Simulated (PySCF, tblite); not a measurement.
# C₃H₃BrO₂: geometry, infrared bands, NMR shifts and spin-spin couplings

Wanted: the infrared bands, NMR shifts and spin-spin couplings of C₃H₃BrO₂ (`O=C(O)/C=C/Br`), by calculation.

Programs: tblite 0.8.0 and PySCF 2.14.0, with density-fitted response routines of our own. Each step states its level of theory. These are calculated values for one molecule in the gas phase, unless marked as measured. Atoms count from 0, in the outputs and in this text.

## 1. The starting structure

9 atoms, charge 0, multiplicity 1; geometry from: force field or distance geometry start.

Bonds of the start (Å): O0–C1 1.22, C1–O2 1.33, C1–C3 1.47, C3–C4 1.34, C4–Br5 1.85, O2–H6 0.99, C3–H7 1.08, C4–H8 1.09.

## 2. Geometry optimisation with GFN2-xTB

Job settings and geometry (Å):

```
{"job": {"kind": "relax", "xc": "GFN2-xTB", "basis": "xTB"}, "charge": 0, "multiplicity": 1}
O     -1.279700    -1.231500    -0.418600
C     -0.968900    -0.133200    -0.000900
O     -1.851300     0.757900     0.445100
C      0.391000     0.407500     0.127100
C      1.425700    -0.354800    -0.239300
Br     3.190600     0.195900    -0.146400
H     -2.724100     0.319000     0.314800
H      0.514100     1.402200     0.542600
H      1.316300    -1.357100    -0.649600
```

Started as:

```bash
$ OMP_NUM_THREADS=1 python probes_run.py task.json out
```

This one command runs all jobs of the session in turn.

**Question.** This job is followed by: GFN2-xTB harmonic vibrations, gas phase; GIAO PBE0/pcSseg-1 NMR shielding, non-relativistic, gas phase; B3LYP/pcJ-1 Br:pcSseg-1 indirect spin-spin coupling, non-relativistic, gas phase. Predict these results of the whole session: strongest single infrared mode (GFN2-xTB); zero-point energy (GFN2-xTB); 13C shifts against TMS (PBE0/pcSseg-1); 1H shifts against TMS (PBE0/pcSseg-1); 17O shifts against H2O (PBE0/pcSseg-1); 79Br shifts against HBr (PBE0/pcSseg-1); largest coupling of the table (B3LYP/pcSseg-1+pcJ-1).

**Answer**, as computed:

```
                                            quantity                    value
           strongest single infrared mode (GFN2-xTB)    1764 cm⁻¹, 404 km/mol
                        zero-point energy (GFN2-xTB)            34.5 kcal/mol
              13C shifts against TMS (PBE0/pcSseg-1)  167.9, 156.6, 134.1 ppm
               1H shifts against TMS (PBE0/pcSseg-1)     7.93, 6.55, 6.12 ppm
              17O shifts against H2O (PBE0/pcSseg-1)         406.0, 209.4 ppm
             79Br shifts against HBr (PBE0/pcSseg-1)                  584 ppm
largest coupling of the table (B3LYP/pcSseg-1+pcJ-1)  1J(C,H) C4–H8, 207.5 Hz
```

**Reading.** Over 26 steps the energy fell by 0.057 eV; of the close pairs, C4–Br5 changed most, 1.851 to 1.869 Å. No mode is imaginary among the 21: a minimum at this level. The strongest single mode, at 1764 cm⁻¹, moves mainly C1 and O0. GFN2-xTB is a fitted tight-binding method: band positions and strengths are rough. Its intensities can rank the bands wrongly. C4 stands next to heavy halogen, whose spin-orbit shielding this run leaves out, so the computed shift lies too far downfield, most of all for carbon beside Br or I. H8 (hydrogen on a β carbon of a C=C–C=O unit) lies farthest downfield among hydrogen, at 7.93 ppm; attached to an sp2 carbon and in the plane of the double bond. At PBE0/pcSseg-1: The largest span, 1250 ppm, is at Br5, where the paramagnetic term is -1083 ppm. In the run at B3LYP/pcSseg-1+pcJ-1, the largest coupling of the table is C4–H8, 207.5 Hz, of which the Fermi-contact term gives 206.2 Hz. Couplings across rotatable bonds belong to this one conformer; where others are populated, the observed values are averages. The acid proton is that of the lone molecule; in solution hydrogen bonds move it to about 10 to 13 ppm. Spin-orbit coupling is left out, which matters for shieldings and couplings at and beside the heavy atoms.

Cost (inputs of 9 atoms): wall time, on one thread of Arm Neoverse V2. For example: PBE0/pcSseg-1 NMR shielding in PySCF, 11 s. The times give a sense of scale. The hosts were shared, so the times are rough.
